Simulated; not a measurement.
## AlH5SSi2, SMILES [SiH3][SiH]1[AlH][S]1: an atomisation energy, step by step

Computed with the Python package of the program (0.2.0).

Typed at the interpreter:
```pycon
>>> from collections import Counter
>>> import dft
>>> def energy_of(molecule, charge=0, unpaired=0):
...     calc = (
...         molecule.calculation()
...         .basis(gaussian='aug-cc-pVDZ')
...         .functional('pbe', dispersion='d3bj')
...     )
...     if charge:
...         calc = calc.charge(charge)
...     if unpaired:
...         calc = calc.spin('collinear', total=unpaired)
...     return calc.run(threads=1).report['free_energy_ev']
...
>>> geometry = (
...     dft.Crystal.molecule()
...     .atom('Si', [-0.5859, 1.3457, 0.1159])
...     .atom('Si', [0.4629, -0.3094, -0.8412])
...     .atom('Al', [0.8491, -2.0962, 0.6025])
...     .atom('S', [-0.6849, -2.0245, -1.0084])
...     .atom('H', [-1.4876, 2.031, -0.9191])
...     .atom('H', [-1.4674, 0.8921, 1.2])
...     .atom('H', [0.3578, 2.3671, 0.6379])
...     .atom('H', [1.3758, -0.0601, -2.0095])
...     .atom('H', [1.2688, -2.1921, 2.2048])
... )
>>> # Hund ground states
>>> unpaired = {'Si': 2, 'Al': 1, 'S': 2, 'H': 1}
>>> counts = Counter(site.symbol for site in geometry.cartesian_sites)
>>> atom_energy = {s: energy_of(dft.Crystal.molecule().atom(s, (0, 0, 0)), 0, unpaired[s]) for s in counts}
>>> whole = energy_of(geometry, 0, 0)
>>> for s, e in atom_energy.items():
...     print(f'{s:2s} x{counts[s]}  {e:14.5f} eV')
...
Si x2     -7870.08568 eV
Al x1     -6591.23168 eV
S  x1    -10828.31763 eV
H  x5       -13.58459 eV
>>> print(f'AlH5SSi2: {whole:.5f} eV')
AlH5SSi2: -33252.30757 eV
>>> split = sum(counts[s] * e for s, e in atom_energy.items()) - whole
>>> print(f'atomisation energy (no zero-point term): {96.485332 * split:.1f} kJ/mol, {split / sum(counts.values()):.3f} eV an atom')
atomisation energy (no zero-point term): 2379.7 kJ/mol, 2.740 eV an atom
```

2379.7 kJ/mol from the electronic energies, without the zero-point term.

Notes:
- Total energies depend on the basis set; only differences at equal settings carry meaning.
- The geometry is a force-field or estimated start, not a minimum of this method, and the basis set is short of its limit. All parts are taken at fixed geometry, without zero-point energy.
- For Al to Cl the sets with a tight d function, cc-pV(X+d)Z, are usual.
- Hardware and time: 9.4 s on 1 thread of Arm Neoverse V1, with other jobs on the host, peak memory 0.3 GiB.
